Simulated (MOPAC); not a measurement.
# C2H3FGaN (SMILES F[CH]1N=[CH][GaH]1): PM6-D3H4

What is the vertical ionisation energy of C2H3FGaN at PM6-D3H4? 

The calculation is run with MOPAC 23.2.5.

2 further runs of the same task are left out: 1 that didn't finish, 1 set aside as unsound or not needed.

## (1) The structure to begin with

The species is C2H3FGaN (8 atoms), meant as a singlet with charge 0. SMILES: `F[CH]1N=[CH][GaH]1`. The shape was relaxed beforehand at PM6-D3H4.

Bond lengths: F1–C2 1.356 Å, C2–N3 1.504 Å, N3–C4 1.296 Å, C2–Ga5 2.019 Å, C4–Ga5 1.981 Å, C2–H6 1.109 Å, C4–H7 1.084 Å, Ga5–H8 1.480 Å. Some angles: F1–C2–N3 110.2°, F1–C2–Ga5 109.5°, N3–C2–Ga5 88.7°, C2–N3–C4 106.4°, N3–C4–Ga5 96.6°, C2–Ga5–C4 68.3°, F1–C2–H6 108.3°, N3–C2–H6 113.4°, Ga5–C2–H6 125.1°, N3–C4–H7 127.1°.

## (2) Vibrational wavenumbers at PM6-D3H4

File input.mop:

```
FORCE THERMO(200,600,200) PM6-D3H4 AUX(PRECISION=6) T=10M THREADS=1
C2H3FGaN
F[CH]1N=[CH][GaH]1
F     -2.007688 1    -0.107452 1     0.345630 1
C     -0.815242 1     0.533198 1     0.417595 1
N      0.163635 1    -0.278548 1     1.219860 1
C      1.078125 1    -0.672631 1     0.390005 1
Ga     0.270102 1     0.121571 1    -1.234667 1
H     -0.989954 1     1.547278 1     0.830175 1
H      1.962154 1    -1.255544 1     0.619521 1
H      0.321891 1     0.198474 1    -2.712235 1
```

On the command line:

```bash
$ mopac input.mop
```

input.out (excerpt; [...] marks lines left out):

```text
MOPAC v23.2.5
PM6-D3H4 CALCULATION RESULTS
[...]
           Empirical Formula: C2 H3 N F Ga  =     8 atoms
      MOLECULAR POINT GROUP   :   C1
[...]
 DIPOLE           X         Y         Z       TOTAL
 POINT-CHG.     2.115    -1.312     2.135     3.280
 HYBRID        -0.221    -0.149     0.280     0.386
 SUM            1.895    -1.461     2.416     3.400
          GRADIENT NORM =   0.09886
[...]
          ZERO POINT ENERGY      28.296 KCAL/MOL
[...]
 FREQUENCY           170.43         N 3 -- C 4         +19.2% (207.2%)      0.0%
[...]
 FREQUENCY           205.75         F 1 -- Ga5         +16.1% (150.0%)     90.9%
[...]
 FREQUENCY          1674.50         N 3 -- C 4         +41.8% ( 99.9%)     99.8%
[...]
 FREQUENCY          2383.74         Ga5 -- H 8         +99.8% (100.0%)    100.0%
[...]
 FREQUENCY          2668.26         C 2 -- H 6         +96.7% ( 99.9%)     99.9%
[...]
 FREQUENCY          2736.93         C 4 -- H 7         +95.3% ( 99.9%)     99.8%
[...]
   TEMP. (K)   PARTITION FUNCTION   H.O.F.    ENTHALPY  HEAT CAPACITY ENTROPY
                                   KCAL/MOL   CAL/MOLE    CAL/K/MOL  CAL/K/MOL
 298.00  VIB.     0.4887D+01                  1582.1048    12.3031     8.4618
         ROT.     0.1405D+06                   888.2803     2.9808    26.5344
         INT.     0.6863D+06                  2470.3851    15.2839    34.9962
         TRA.     0.1429D+28                  1480.4672     4.9680    40.4929
         TOT.                       11.909    3950.8523    20.2519    75.4891
 200.00  VIB.     0.2156D+01                   600.7301     7.6347     4.5303
         ROT.     0.7722D+05                   596.1613     2.9808    25.3457
[...]
           FORCE CONSTANT IN CARTESIAN COORDINATES (Millidynes/A)
    ATOM   CHEMICAL       X               Y               Z
   NUMBER   SYMBOL  FORCE CONSTANT  FORCE CONSTANT  FORCE CONSTANT
      1       F        6.952100        0.616755        0.491395
      2       C        7.787512        5.882682        5.668547
      3       N        3.515542        5.487505        9.682383
      4       C        4.430067        6.254384        9.032140
      5      Ga        1.233610        3.929759        5.450140
      6       H        1.100570        1.679117        2.554084
      7       H        1.282149        2.864862        1.033310
      8       H        0.104378        1.196203        2.274544
[...]
 * JOB ENDED NORMALLY *
[...]
```

Run time: 0.18 s. Hardware: 1 thread of Arm Neoverse N1, shared host.

## (3) The doublet cation: the energy at PM6-D3H4

File run.mop:

```
PM6-D3H4 1SCF DOUBLET CHARGE=1 DISP AUX(PRECISION=6) T=10M THREADS=1
PM6-D3H4 energy

F -2.007688 1 -0.107452 1 0.345630 1
C -0.815242 1 0.533198 1 0.417595 1
N 0.163635 1 -0.278548 1 1.219860 1
C 1.078125 1 -0.672631 1 0.390005 1
Ga 0.270102 1 0.121571 1 -1.234667 1
H -0.989954 1 1.547278 1 0.830175 1
H 1.962154 1 -1.255544 1 0.619521 1
H 0.321891 1 0.198474 1 -2.712235 1
```

On the command line:

```bash
$ mopac run.mop
```

run.out (excerpt; [...] marks lines left out):

```text
MOPAC v23.2.5
PM6-D3H4 CALCULATION RESULTS
[...]
           Empirical Formula: C2 H3 N F Ga  =     8 atoms
      MOLECULAR POINT GROUP   :   C1
[...]
     SCF FIELD WAS ACHIEVED
[...]
                              SUM =        224.85225 KCAL/MOL = FINAL HEAT OF FORMATION
          TOTAL ENERGY            =       -984.82731 EV
          ELECTRONIC ENERGY       =      -2682.95352 EV
          CORE-CORE REPULSION     =       1698.12620 EV
          COSMO AREA              =        112.80 SQUARE ANGSTROMS
          COSMO VOLUME            =        100.20 CUBIC ANGSTROMS
          IONIZATION POTENTIAL    =         16.782858 EV
          ALPHA SOMO LUMO (EV)    =        -16.807 -6.879
          BETA  SOMO LUMO (EV)    =        -16.783 -8.582
          NO. OF ALPHA ELECTRONS  =         13
          NO. OF BETA  ELECTRONS  =         12
          MOLECULAR WEIGHT        =        129.7858         POINT GROUP:  C1
[...]
              NET ATOMIC CHARGES AND DIPOLE CONTRIBUTIONS
  ATOM NO.   TYPE          CHARGE      No. of ELECS.   s-Pop       p-Pop
    1          F          -0.070502        7.0705     1.97359     5.09691
    2          C          -0.046663        4.0467     1.21362     2.83305
    3          N           0.139754        4.8602     1.60189     3.25836
    4          C          -0.109824        4.1098     1.23117     2.87865
    5         Ga           0.375377        2.6246     1.31400     1.31062
    6          H           0.210892        0.7891     0.78911
    7          H           0.243592        0.7564     0.75641
    8          H           0.257374        0.7426     0.74263
 DIPOLE           X         Y         Z       TOTAL
 POINT-CHG.     3.046     0.597    -1.612     3.498
 HYBRID        -0.025    -0.460     1.739     1.799
 SUM            3.021     0.137     0.127     3.027
[...]
                    (S**2)  =    0.820324
[...]
 * JOB ENDED NORMALLY *
[...]
```

It took 0.04 s on 1 thread of Arm Neoverse N1, shared host.

## (4) Results

At PM6-D3H4:

```
                                          quantity           value
                run 2, PM6-D3H4: heat of formation   11.9 kcal/mol
       run 2, PM6-D3H4: lowest harmonic wavenumber        170 cm⁻¹
      run 2, PM6-D3H4: highest harmonic wavenumber       2737 cm⁻¹
                run 2, PM6-D3H4: zero-point energy    118.4 kJ/mol
                      doublet cation: total energy    -36.19174 Eh
        doublet cation: HOMO energy (over α and β)       -16.78 eV
        doublet cation: LUMO energy (over α and β)        -8.58 eV
                 doublet cation: dispersion energy    -1.56 kJ/mol
                 doublet cation: heat of formation  224.9 kcal/mol
                              doublet cation: ⟨S²⟩           0.820
vertical ionisation energy (to the doublet cation)        9.234 eV
```

In words: The vertical ionisation energy comes to 9.23 eV (213 kcal/mol). All 18 modes (run 2, PM6-D3H4) are real, so the shape is a minimum at this level.
